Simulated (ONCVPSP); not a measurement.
# An ONCV potential for fluorine, from input to tests

Task: generate the file, and judge it by its errors in other configurations, its logarithmic derivatives, its ghosts and its cutoff.

The numbers are computed with ONCVPSP 4.0.1 (LDA (Perdew-Wang 92), scalar-relativistic, spin-unpolarised reference atom).

## (1) The atom and the settings

Typed settings, in words:

```json
{
 "element": "fluorine (F, Z = 9)",
 "type": "optimised norm-conserving Vanderbilt (ONCV)",
 "frozen core": "[He]",
 "valence charge": "7",
 "reference configuration": "2s2 2p5",
 "partial waves": "2s: rc 0.55 bohr, ncon 4, nbas 7, qcut 10.6 1/bohr, 2 projectors, debl 0.8 Ha; 2p: rc 1.00 bohr, ncon 3, nbas 6, qcut 11.8 1/bohr, 2 projectors, debl 3.6 Ha; d scattering state at 0.19 Ha: rc 1.05 bohr, ncon 3, nbas 6, qcut 8.7 1/bohr, 3 projectors, debl 0.9 Ha",
 "local potential": "polynomial inside 0.40 bohr (lpopt 5, dvloc0 0 Ha)",
 "core correction": "Teter function, fcfact 4, rcfact 1.35"
}
```

The outer shells as boxes (Hund's rule for the drawing; the calculation is spin-unpolarised):

```
[He] core
2s [↑↓]
2p [↑↓][↑↓][↑ ]
```

## (2) The generation run

F.dat

```
# ATOM AND REFERENCE CONFIGURATION
# atsym  z   nc   nv     iexc    psfile
  F 9.00    1    2  -001012      upf
#
#   n    l    f
    1    0    2.00
    2    0    2.00
    2    1    5.00
#
# PSEUDOPOTENTIAL AND OPTIMIZATION
# lmax
    2
#
#   l,   rc,      ep,       ncon, nbas, qcut
    0    0.55    0.00    4    7   10.60
    1    1.00    0.00    3    6   11.80
    2    1.05    0.19    3    6    8.70
#
# LOCAL POTENTIAL
# lloc, lpopt,  rc(5),   dvloc0
    4    5    0.40    0.00
#
# VANDERBILT-KLEINMAN-BYLANDER PROJECTORs
# l, nproj, debl
    0    2    0.80
    1    2    3.60
    2    3    0.90
#
# MODEL CORE CHARGE
# icmod, fcfact, rcfact
    3    4.00    1.35
#
# LOG DERIVATIVE ANALYSIS
# epsh1, epsh2, depsh
   -3.00    5.00    0.02
#
# OUTPUT GRID
# rlmax, drl
    6.00    0.01
#
# TEST CONFIGURATIONS
# ncnf
    4
# nvcnf
#   n    l    f
    2
    2    0    2.00
    2    1    4.00
#
    2
    2    0    2.00
    2    1    3.00
#
    2
    2    0    2.00
    2    1    2.00
#
    2
    2    0    1.00
    2    1    5.00
#
```

The run is started by

```bash
$ oncvpsp.x < F.dat > F.out
```

Output in F.out (without the consistency checks and plot data):

```text
ONCVPSP  (Optimized Norm-Conservinng Vanderbilt PSeudopotential)
scalar-relativistic version 4.0.1

#   n    l    f        energy (Ha)
    1    0    2.00    -2.4215805E+01
    2    0    2.00    -1.0895829E+00
    2    1    5.00    -4.1509348E-01

Reference configufation results
  iterations    19
  all-electron total energy (Ha)   -9.91888721D+01

Begin loop to  construct optimized pseudo wave functions
and semi-local pseudopoentials for all angular momenta

WARNING wellstate: negative energy specified for n= 3 l=  0
WARNING scattering state with energy  0.25000000
WARNING will be used for the first projector

   Wellstate for l =  0  n =  3
     eigenvalue =   0.2500
     asymptotic potential =   0.7500
     half-point radius =  4.7732

Calculating optimized projector #   1

 for l=   0

    Fraction of norm inside rc  0.129060
    Optimizing pswf for qcut=  10.64 a_B^-1,  ecut=  56.56 Ha
    Residual kinetic energy error=  2.39D-03 Ha

    Energy error per electron        Cutoff
         Ha          eV             Ha
         0.01000     0.27211       37.21
         0.00100     0.02721      224.21
         0.00010     0.00272      399.87
         0.00001     0.00027      578.55

Calculating optimized projector #   2

 for l=   0

    Fraction of norm inside rc  0.015782
    Optimizing pswf for qcut=  10.64 a_B^-1,  ecut=  56.56 Ha
    Residual kinetic energy error=  3.99D-04 Ha

    Energy error per electron        Cutoff
         Ha          eV             Ha
         0.01000     0.27211       23.65
         0.00100     0.02721       46.98
         0.00010     0.00272      289.02
         0.00001     0.00027      569.68

   Wellstate for l =  1  n =  4
     eigenvalue =   3.1849
     asymptotic potential =   3.6849
     half-point radius =  2.6223

Calculating optimized projector #   1

 for l=   1

    Fraction of norm inside rc  0.528732
    Optimizing pswf for qcut=  11.82 a_B^-1,  ecut=  69.87 Ha
    Residual kinetic energy error=  1.23D-05 Ha

    Energy error per electron        Cutoff
         Ha          eV             Ha
         0.01000     0.27211       41.26
         0.00100     0.02721       52.86
         0.00010     0.00272       61.85
         0.00001     0.00027       71.84

Calculating optimized projector #   2

 for l=   1

    Fraction of norm inside rc  0.072340
    Optimizing pswf for qcut=  11.82 a_B^-1,  ecut=  69.87 Ha
    Residual kinetic energy error=  3.39D-05 Ha

    Energy error per electron        Cutoff
         Ha          eV             Ha
         0.01000     0.27211       41.24
         0.00100     0.02721       54.85
         0.00010     0.00272       65.20
         0.00001     0.00027       95.47

   Wellstate for l =  2  n =  3
     eigenvalue =   0.1900
     asymptotic potential =   0.6900
     half-point radius = 12.2412

   Wellstate for l =  2  n =  4
     eigenvalue =   1.0900
     asymptotic potential =   1.5900
     half-point radius =  5.2832

   Wellstate for l =  2  n =  5
     eigenvalue =   1.9900
     asymptotic potential =   2.4900
     half-point radius =  4.9497

Calculating optimized projector #   1

 for l=   2

    Fraction of norm inside rc  0.000188
    Optimizing pswf for qcut=   8.68 a_B^-1,  ecut=  37.67 Ha
    Residual kinetic energy error=  8.43D-08 Ha

    Energy error per electron        Cutoff
         Ha          eV             Ha
         0.01000     0.27211        0.42
         0.00100     0.02721        1.32
         0.00010     0.00272        5.66
         0.00001     0.00027       15.54

Calculating optimized projector #   2

 for l=   2

    Fraction of norm inside rc  0.012390
    Optimizing pswf for qcut=   8.68 a_B^-1,  ecut=  37.67 Ha
    Residual kinetic energy error=  8.07D-06 Ha

    Energy error per electron        Cutoff
         Ha          eV             Ha
         0.01000     0.27211        5.64
         0.00100     0.02721       15.35
         0.00010     0.00272       26.76
         0.00001     0.00027       36.94

Calculating optimized projector #   3

 for l=   2

    Fraction of norm inside rc  0.028433
    Optimizing pswf for qcut=   8.68 a_B^-1,  ecut=  37.67 Ha
    Residual kinetic energy error=  3.07D-05 Ha

    Energy error per electron        Cutoff
         Ha          eV             Ha
         0.01000     0.27211       10.12
         0.00100     0.02721       21.63
         0.00010     0.00272       32.53
         0.00001     0.00027       43.04

Construct Vanderbilt / Kleinmman-Bylander projectors

B matrix Hermiticity error, ll=   0
   1   2    4.9243E-05

  Orthonormal projector coefficients -1.3974E+02  1.6129E+01

B matrix Hermiticity error, ll=   1
   1   2   -2.1731E-04

  Orthonormal projector coefficients -7.2898E+00 -3.2845E+00

B matrix Hermiticity error, ll=   2
   1   2    1.8642E-07
   1   3   -6.6106E-07
   2   3    3.0903E-06

  Orthonormal projector coefficients -1.3048E+02 -2.4193E+01 -3.9744E+00

Model core correction analysis
  based on d2Exc/dn_idn_j

d2excae - all-electron derivatives

   -5.259464D-02   -4.621382D-02
   -4.621484D-02   -4.506321D-02

d2excps - pseudofunction derivatives with no core correction

   -5.331050D-02   -4.939186D-02
   -4.939251D-02   -4.800596D-02

rms 2nd derivative error    2.709696E-03

rmatch, rhocmatch    0.3257   19.4530

Teter function model core charge with specified parameters

d2excps - pseudofunction derivatives with core correction

   -5.233878D-02   -4.814506D-02
   -4.814585D-02   -4.633498D-02

rms 2nd derivative error    1.511737E-03

Pseudoatom total energy  -24.036809

Diagnostic tests using Vanderbilt-Kleinman-Bylander pseudopotentials
  1 or more projectors used as specified by nproj input data

   l    rcore       rmatch      e in        delta e   norm test  slope test

   0   0.5513508   0.5680910  -1.0895829   0.0000097   1.0000766   1.0000501
   0   0.5513508   0.5680910   0.2500000   0.0001548   1.0003596   1.0003596

   1   1.0028271   1.0332751  -0.4150935  -0.0000375   1.0000407   0.9999912
   1   1.0028271   1.0332751   3.1849065   0.0000038   1.0002531   1.0002531

   2   1.0519859   1.0839265   0.1900000  -0.0000826   1.0000608   1.0000608
   2   1.0519859   1.0839265   1.0900000  -0.0000755   1.0000730   1.0000730
   2   1.0519859   1.0839265   1.9900000  -0.0000486   1.0000902   1.0000902

 Testing for bound ghosts
   n   l    E NL Schr. Eq   E Basis Diag.   E Cutoff

       0                      -18.237156    610.27  WARNING - GHOST(-)
   1   0       -1.089573       -0.661634    610.27

   2   1       -0.415131       -0.387556    152.72

       2                      -34.461764    229.75  WARNING - GHOST(-)

 Testing for highly-localized positive-energy ghosts
       l    <radius>/rc     E Basis Diag.   E Cutoff

       0        0.922243      288.100539    610.27  WARNING - GHOST(+)

Test configuration 0

   n   l     f        eae           eps        diff
   1   0  2.0000  -24.21580463
   2   0  2.0000   -1.08958287   -1.08957319    9.68D-06
   2   1  5.0000   -0.41509348   -0.41513095   -3.75D-05

    Total energies and differences
      AE_ref= -9.91888721D+01  AE_tst= -9.91888721D+01  dif=  0.00D+00
      PS_ref= -2.40368095D+01  PS_tst= -2.40368095D+01  dif=  1.07D-14
      PSP excitation error= -1.07D-14

Test configuration 1

   n   l     f        eae           eps        diff
   1   0  2.0000  -24.97733168
   2   0  2.0000   -1.73003278   -1.73027337   -2.41D-04
   2   1  4.0000   -1.04586209   -1.04513967    7.22D-04

    Total energies and differences
      AE_ref= -9.91888721D+01  AE_tst= -9.84701333D+01  dif=  7.19D-01
      PS_ref= -2.40368095D+01  PS_tst= -2.33182515D+01  dif=  7.19D-01
      PSP excitation error=  1.81D-04

Test configuration 2

   n   l     f        eae           eps        diff
   1   0  2.0000  -25.93603064
   2   0  2.0000   -2.48476370   -2.48431176    4.52D-04
   2   1  3.0000   -1.80514109   -1.80139856    3.74D-03

    Total energies and differences
      AE_ref= -9.91888721D+01  AE_tst= -9.70546157D+01  dif=  2.13D+00
      PS_ref= -2.40368095D+01  PS_tst= -2.19046298D+01  dif=  2.13D+00
      PSP excitation error=  2.08D-03

Test configuration 3

   n   l     f        eae           eps        diff
   1   0  2.0000  -27.07676834
   2   0  2.0000   -3.33555757   -3.33200458    3.55D-03
   2   1  2.0000   -2.67718527   -2.66592557    1.13D-02

    Total energies and differences
      AE_ref= -9.91888721D+01  AE_tst= -9.48224572D+01  dif=  4.37D+00
      PS_ref= -2.40368095D+01  PS_tst= -1.96793979D+01  dif=  4.36D+00
      PSP excitation error=  9.00D-03

Test configuration 4

   n   l     f        eae           eps        diff
   1   0  2.0000  -24.97478519
   2   0  1.0000   -1.73649635   -1.73623142    2.65D-04
   2   1  5.0000   -1.04943645   -1.05002871   -5.92D-04

    Total energies and differences
      AE_ref= -9.91888721D+01  AE_tst= -9.77845125D+01  dif=  1.40D+00
      PS_ref= -2.40368095D+01  PS_tst= -2.26325809D+01  dif=  1.40D+00
      PSP excitation error=  1.31D-04
```

Wall time 2.3 s (1 thread, shared host).

The projector energies used in the s channel were -1.090, 0.250 Ha; the program set a typed value aside.

All-electron and pseudo partial waves u(r) = r·R(r), from the program's wave files:

| r (bohr) | 2s AE | 2s PS | 2p AE | 2p PS |
| --- | --- | --- | --- | --- |
| 0.053 | -0.3916 | 0.0571 | 0.0479 | 0.0214 |
| 0.105 | -0.4446 | 0.1142 | 0.1504 | 0.0813 |
| 0.158 | -0.3280 | 0.1805 | 0.2754 | 0.1754 |
| 0.210 | -0.1392 | 0.2599 | 0.3987 | 0.2903 |
| 0.262 | 0.0716 | 0.3517 | 0.5126 | 0.4164 |
| 0.315 | 0.2799 | 0.4498 | 0.6139 | 0.5447 |
| 0.368 | 0.4663 | 0.5487 | 0.6984 | 0.6623 |
| 0.420 | 0.6219 | 0.6494 | 0.7653 | 0.7600 |
| 0.473 | 0.7506 | 0.7547 | 0.8179 | 0.8371 |
| 0.525 | 0.8486 | 0.8486 | 0.8556 | 0.8896 |
| 0.578 | 0.9227 | 0.9226 | 0.8819 | 0.9215 |
| 0.630 | 0.9726 | 0.9725 | 0.8971 | 0.9347 |
| 0.683 | 1.0039 | 1.0038 | 0.9038 | 0.9342 |
| 0.735 | 1.0184 | 1.0183 | 0.9030 | 0.9246 |
| 0.788 | 1.0197 | 1.0197 | 0.8962 | 0.9091 |
| 0.840 | 1.0103 | 1.0103 | 0.8848 | 0.8910 |
| 0.893 | 0.9922 | 0.9922 | 0.8692 | 0.8713 |
| 0.945 | 0.9678 | 0.9678 | 0.8510 | 0.8513 |
| 0.998 | 0.9380 | 0.9380 | 0.8301 | 0.8301 |
| 1.050 | 0.9051 | 0.9051 | 0.8080 | 0.8079 |
| 1.102 | 0.8698 | 0.8697 | 0.7846 | 0.7846 |
| 1.155 | 0.8321 | 0.8321 | 0.7600 | 0.7600 |
| 1.208 | 0.7935 | 0.7935 | 0.7349 | 0.7349 |
| 1.260 | 0.7554 | 0.7554 | 0.7100 | 0.7100 |
| 1.313 | 0.7167 | 0.7167 | 0.6847 | 0.6847 |
| 1.365 | 0.6793 | 0.6793 | 0.6600 | 0.6600 |

Densities times 4π (e/bohr³); a dash where the program caps the true core:

| r (bohr) | pseudo valence | true core | model core |
| --- | --- | --- | --- |
| 0.053 | 3.129 | – | 74.29 |
| 0.158 | 8.763 | – | 51.46 |
| 0.262 | 16.23 | 56.33 | 24.26 |
| 0.368 | 20.64 | 9.707 | 7.065 |
| 0.473 | 20.75 | 1.743 | 1.1 |
| 0.578 | 17.81 | 0.3207 | 0.05208 |
| 0.683 | 13.68 | 0.06037 | 0.0005918 |
| 0.788 | 10.01 | 0.01152 | 0.0008344 |
| 0.893 | 7.229 | 0.002224 | 8.115e-06 |
| 0.998 | 5.226 | 0.0004355 | 5.679e-05 |
| 1.102 | 3.781 | 8.791e-05 | 1.523e-07 |
| 1.208 | 2.713 | 1.73e-05 | 7.136e-06 |
| 1.313 | 1.955 | 3.483e-06 | 0 |

## (3) Transferability, from the output's test configurations

Energies count from the reference configuration 2s2 2p5; the error is all-electron less pseudo.

| valence configuration | charge | ΔE all-electron (eV) | error AE − PS (meV) |
| --- | --- | --- | --- |
| 2s2 2p4 | +1 | 19.558 | +4.9 |
| 2s2 2p3 | +2 | 58.076 | +57 |
| 2s2 2p2 | +3 | 118.816 | +245 |
| 2s1 2p5 | +1 | 38.215 | +3.6 |

## (4) Scattering by logarithmic derivatives

Taken from the files of the generation run. The phase is arctan(r·R′/R) of the radial function R, unwrapped, with energies in Ha. A pole is an energy at which the radial function vanishes at the test radius. The pseudo phase is shifted by a multiple of π to meet the all-electron one at the reference energy. Levels narrower than the energy grid can be missing from the poles. The last column is the largest difference on the grid between −0.5 and +0.5 Ha.

| channel | radius (bohr) | reference (Ha) | poles AE | poles PS | window around the reference with phases within 0.05 rad (Ha) | largest difference near zero (rad) |
| --- | --- | --- | --- | --- | --- | --- |
| s | 0.56 | -1.09 | none | none | the whole range | 0.000 |
| p | 1.01 | -0.42 | 2.04 | 2.04 | the whole range | 0.000 |
| d | 1.06 | 0.19 | none | none | the whole range | 0.000 |

Phases (rad) along the scan:

| E (Ha) | d AE | d PS | p AE | p PS |
| --- | --- | --- | --- | --- |
| -2.98 | 1.149 | 1.149 | 0.691 | 0.690 |
| -2.54 | 1.124 | 1.124 | 0.512 | 0.512 |
| -2.10 | 1.094 | 1.094 | 0.257 | 0.257 |
| -1.66 | 1.059 | 1.059 | -0.082 | -0.083 |
| -1.22 | 1.016 | 1.016 | -0.458 | -0.458 |
| -0.78 | 0.965 | 0.965 | -0.783 | -0.784 |
| -0.34 | 0.902 | 0.902 | -1.024 | -1.024 |
| 0.10 | 0.823 | 0.823 | -1.195 | -1.195 |
| 0.54 | 0.722 | 0.722 | -1.318 | -1.318 |
| 0.98 | 0.592 | 0.592 | -1.411 | -1.411 |
| 1.42 | 0.422 | 0.422 | -1.485 | -1.485 |
| 1.86 | 0.208 | 0.208 | -1.548 | -1.548 |
| 2.30 | -0.044 | -0.044 | -1.603 | -1.603 |
| 2.74 | -0.310 | -0.310 | -1.653 | -1.653 |
| 3.18 | -0.556 | -0.556 | -1.702 | -1.702 |
| 3.62 | -0.761 | -0.761 | -1.753 | -1.753 |
| 4.06 | -0.923 | -0.923 | -1.806 | -1.806 |
| 4.50 | -1.048 | -1.048 | -1.867 | -1.867 |
| 4.94 | -1.145 | -1.145 | -1.938 | -1.938 |

## (5) Plane-wave cutoff and ghosts

Read off the output, the cutoffs (Ha) at which the residual kinetic energy of the hardest occupied pseudo-wave falls to 1 and 0.1 mHa per electron: 224 Ha and 400 Ha.

The program's own ghost test: GHOST(-) flagged for s at -496.3 eV, d at -937.8 eV; GHOST(+) flagged for s at 7839.6 eV.

Cutoff (Ha) at which the first wave of each channel reaches a given error (Ha per electron):

| error | s | p | d |
| --- | --- | --- | --- |
| 1.0e-02 | 37.2 | 41.3 | 0.4 |
| 3.2e-03 | 49.2 | 47.4 | 0.8 |
| 1.0e-03 | 224.2 | 52.9 | 1.3 |
| 3.2e-04 | 358.1 | 57.6 | 2.8 |
| 1.0e-04 | 399.9 | 61.8 | 5.7 |
| 3.2e-05 | 439.1 | 65.8 | 10.0 |
| 1.0e-05 | 578.5 | 71.8 | 15.5 |

## (6) What came out

| quantity | value |
| --- | --- |
| cutoffs for 1 and 0.1 mHa per electron, occupied waves | 224 Ha and 400 Ha |
| bound ghosts | s at -496.26 eV, d at -937.75 eV |
| GHOST(+) flags | s at 7840 eV |
| largest test error (AE − PS) | +245 meV, for 2s2 2p2 |
| largest phase difference near zero energy, channels read | 0.000 rad |
| rms error of d²Exc/dn², without and with the model core | 2.71 and 1.51 mHa |
| projector energies reset by the program | s: -1.090, 0.250 Ha |

**Reading.** A bound ghost (s, d) makes it unfit for use: electrons can fall into a state that the atom doesn't have. The worst unpolarised test, 2s2 2p2, is off by 245 meV on 118.8 eV; by total energies transferability rates as fair for so large an energy. That test lies far up in energy; among those under 40 eV, nearer to bonding, the largest error is 4.9 meV. By its cutoff, 224 Ha for the looser tolerance, it is very hard. At the looser tolerance the 2s wave is the slowest; 2p needs 53 Ha. Near zero energy the phases of the channels with partial waves agree within 0.001 rad. The program also flags highly localised states, GHOST(+) (s). All of this concerns the isolated atom, not yet a solid.
